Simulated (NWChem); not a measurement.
# One shape, several levels: CH3ClSeSi (SMILES Cl[SiH]1C[Se]1)

Wanted: a comparison of 3 runs (HF/def2-SVP, M06-2X/pcseg-1, PBE0/def2-SVP) of CH3ClSeSi. 

The calculation is run with NWChem 7.3.0.

## (1) The structure to begin with

The species is CH3ClSeSi (7 atoms), meant as a singlet with charge 0. As SMILES, `Cl[SiH]1C[Se]1`. Geometry: relaxed at PBE0-D4/def2-TZVP.

Bond lengths: Cl1–Si2 2.038 Å, Si2–C3 1.828 Å, Si2–Se4 2.207 Å, C3–Se4 2.037 Å, Si2–H5 1.473 Å, C3–H6 1.085 Å, C3–H7 1.085 Å. Some angles: Cl1–Si2–C3 118.6°, Cl1–Si2–Se4 120.8°, C3–Si2–Se4 59.8°, Si2–C3–Se4 69.4°, Si2–Se4–C3 50.8°, Cl1–Si2–H5 108.9°, C3–Si2–H5 121.3°, Se4–Si2–H5 120.3°, Si2–C3–H6 119.4°, Si2–C3–H7 121.1°.

## (2) Energy and forces at HF/def2-SVP (run 1)

ch3clsesi.nw

```
start ch3clsesi
title "CH3ClSeSi"
memory total 2200 mb
charge 0
geometry units angstrom noautosym nocenter noautoz
  Cl     0.881600    -1.759800    -1.603600
  Si     0.014000    -0.863900     0.008000
  C     -0.193000     0.952000    -0.006400
  Se     1.201100     0.400000     1.372600
  H     -1.035600    -1.750200     0.539700
  H      0.250200     1.532800    -0.808600
  H     -1.057100     1.421100     0.452600
end
basis spherical bse
  * library def2-SVP
end
scf
  thresh 1e-08
  maxiter 80
end
task scf gradient
```

The run is started by

```
$ nwchem ch3clsesi.nw > ch3clsesi.out
```

What it wrote:

```text
[...]
  functions       =    97
[...]
  wavefunction    = RHF
[...]
         Total SCF energy =  -3187.373070359678
      One-electron energy =  -5226.266058245807
      Two-electron energy =   1641.052862591495
 Nuclear repulsion energy =    397.840125294634
        Time for solution =     20.2s
[...]
                         RHF ENERGY GRADIENTS
    atom               coordinates                        gradient
                 x          y          z           x          y          z
   1 Cl      1.665982  -3.325540  -3.030365   -0.003212   0.003188   0.005891
   2 Si      0.026456  -1.632534   0.015118    0.006926   0.003419  -0.006550
   3 C      -0.364717   1.799019  -0.012094    0.001252  -0.002499   0.001353
   4 Se      2.269750   0.755890   2.593838   -0.002631  -0.000547  -0.002553
   5 H      -1.957000  -3.307398   1.019885   -0.002862  -0.002652   0.001610
   6 H       0.472809   2.896572  -1.528032    0.000848  -0.000557  -0.000483
   7 H      -1.997629   2.685490   0.855290   -0.000320  -0.000352   0.000733
[...]
```

It took 30 s on 1 thread of Intel Xeon Platinum 8488C (Sapphire Rapids), shared host; peak memory 0.1 GiB.

## (3) Energy and forces at M06-2X/pcseg-1 (run 2)

mol.nw

```
start mol
memory 2200 mb

geometry units angstrom noautosym nocenter noautoz
Cl    0.881600   -1.759800   -1.603600
Si    0.014000   -0.863900    0.008000
C    -0.193000    0.952000   -0.006400
Se    1.201100    0.400000    1.372600
H    -1.035600   -1.750200    0.539700
H     0.250200    1.532800   -0.808600
H    -1.057100    1.421100    0.452600
end

basis spherical bse
* library pcseg-1
end

dft
xc m06-2x
grid fine
convergence energy 1e-08
iterations 100
mulliken
end

task dft gradient
```

The run is started by

```
$ nwchem mol.nw > mol.out
```

What it wrote:

```text
[...]
          Wavefunction type:  closed shell.
          No. of atoms     :     7
          No. of electrons :    74
[...]
          Charge           :     0
          Spin multiplicity:     1
[...]
          AO basis - number of functions:    92
[...]
              XC Information
              --------------
                       M06-2X Method XC Functional
                     Hartree-Fock (Exact) Exchange  0.540
                        M06-2X Exchange Functional  1.000
                      M06-2X Correlation Potential  1.000
[...]
 d= 0,ls=0.0,diis     1  -3190.8226579890 -3.59D+03  1.08D-02  3.18D-01     4.1
[...]
 d= 0,ls=0.0,diis    10  -3190.8663264677 -7.99D-10  4.74D-07  9.13D-10    31.1
         Total DFT energy =    -3190.866326467748
      One electron energy =    -5226.624239568762
           Coulomb energy =     1780.860108486525
    Exchange-Corr. energy =     -142.942320680144
 Nuclear repulsion energy =      397.840125294634
[...]
  wavefunction    = closed shell
                         DFT ENERGY GRADIENTS
    atom               coordinates                        gradient
                 x          y          z           x          y          z
   1 Cl      1.665982  -3.325540  -3.030365   -0.002817   0.002094   0.004796
   2 Si      0.026456  -1.632534   0.015118    0.006365   0.004355  -0.003477
   3 C      -0.364717   1.799019  -0.012094    0.001703  -0.000760   0.002253
   4 Se      2.269750   0.755890   2.593838   -0.005268  -0.001650  -0.005002
   5 H      -1.957000  -3.307398   1.019885   -0.000923  -0.000702   0.000618
   6 H       0.472809   2.896572  -1.528032   -0.001600  -0.001977   0.002322
   7 H      -1.997629   2.685490   0.855290    0.002540  -0.001360  -0.001509
[...]
```

Run time: 48 s. Hardware: 1 thread of Intel Xeon Platinum 8488C (Sapphire Rapids), shared host; peak memory 0.12 GiB.

## (4) Energy and gradient at PBE0/def2-SVP (run 3)

a.nw

```
START a
TITLE "CH3ClSeSi PBE0"
memory stack 880 mb heap 220 mb global 1100 mb
GEOMETRY units atomic noautosym nocenter noautoz
Cl   1.66598255  -3.32554003  -3.03036481
Si   0.02645617  -1.63253440   0.01511781
C   -0.36471714   1.79901927  -0.01209425
Se   2.26975005   0.75589045   2.59383808
H   -1.95700037  -3.30739866   1.01988519
H    0.47280948   2.89657220  -1.52803254
H   -1.99762949   2.68548980   0.85529004
END
BASIS "ao basis" spherical bse
* library def2-SVP
END
DFT
xc pbe0
mult 1
grid fine
convergence energy 1e-08
maxiter 100
mulliken
print medium
END
TASK dft gradient
```

The run is started by

```
$ nwchem a.nw > a.out
```

What it wrote:

```text
[...]
          Wavefunction type:  closed shell.
          No. of atoms     :     7
          No. of electrons :    74
[...]
          Charge           :     0
          Spin multiplicity:     1
[...]
          AO basis - number of functions:    97
[...]
              XC Information
              --------------
                         PBE0 Method XC Functional
                     Hartree-Fock (Exact) Exchange  0.250
          PerdewBurkeErnzerhof Exchange Functional  0.750
            Perdew 1991 LDA Correlation Functional  1.000 local
           PerdewBurkeErnz. Correlation Functional  1.000 non-local
[...]
 d= 0,ls=0.0,diis     1  -3189.9937346255 -3.59D+03  1.09D-02  4.13D-01     2.5
[...]
 d= 0,ls=0.0,diis    10  -3190.0450056905 -2.85D-09  5.21D-07  1.25D-09    19.2
         Total DFT energy =    -3190.045005690503
      One electron energy =    -5226.337035114512
           Coulomb energy =     1780.796665772762
    Exchange-Corr. energy =     -142.344733163186
 Nuclear repulsion energy =      397.840096814434
[...]
  wavefunction    = closed shell
                         DFT ENERGY GRADIENTS
    atom               coordinates                        gradient
                 x          y          z           x          y          z
   1 Cl      1.665983  -3.325540  -3.030365   -0.003241   0.003227   0.005983
   2 Si      0.026456  -1.632534   0.015118    0.002489   0.002092  -0.003179
   3 C      -0.364717   1.799019  -0.012094   -0.003056   0.002372  -0.003033
   4 Se      2.269750   0.755890   2.593838   -0.001787  -0.001585  -0.001966
   5 H      -1.957000  -3.307399   1.019885    0.001902   0.001482  -0.000930
   6 H       0.472809   2.896572  -1.528033   -0.002525  -0.004158   0.005776
   7 H      -1.997629   2.685490   0.855290    0.006216  -0.003431  -0.002650
[...]
```

It took 29 s on 1 thread of Intel Xeon Platinum 8488C (Sapphire Rapids), shared host; peak memory 0.12 GiB.

## (5) All runs side by side

```csv
run,level,iteration cap,module,energy (Eh),dipole moment (D),HOMO energy (eV),LUMO energy (eV),wall time
1,HF/def2-SVP,80,scf,-3187.373070,1.83,-9.39,3.16,30 s
2,M06-2X/pcseg-1,100,dft,-3190.866326,1.82,-8.13,0.12,48 s
3,PBE0/def2-SVP,100,dft,-3190.045006,1.48,-6.84,-0.49,29 s
```

## (6) What came out

| quantity | value |
| --- | --- |
| run 3: total energy | -3190.04501 Eh |
| run 3: dipole moment | 1.48 D |
| run 3: HOMO energy | -6.84 eV |
| run 3: LUMO energy | -0.49 eV |
| run 3: HOMO–LUMO gap | 6.35 eV |
| run 3: largest force on an atom | 0.390 eV/Å |

**Reading.** The dipole moment (its size) runs from 1.48 D (PBE0/def2-SVP) to 1.83 D (HF/def2-SVP). The HOMO–LUMO gap runs from 6.35 eV (PBE0/def2-SVP) to 12.56 eV (HF/def2-SVP). Exact exchange widens orbital gaps. Totals of different functionals can't be ranked against each other. All runs together took 1.8 min, the longest 48 s.
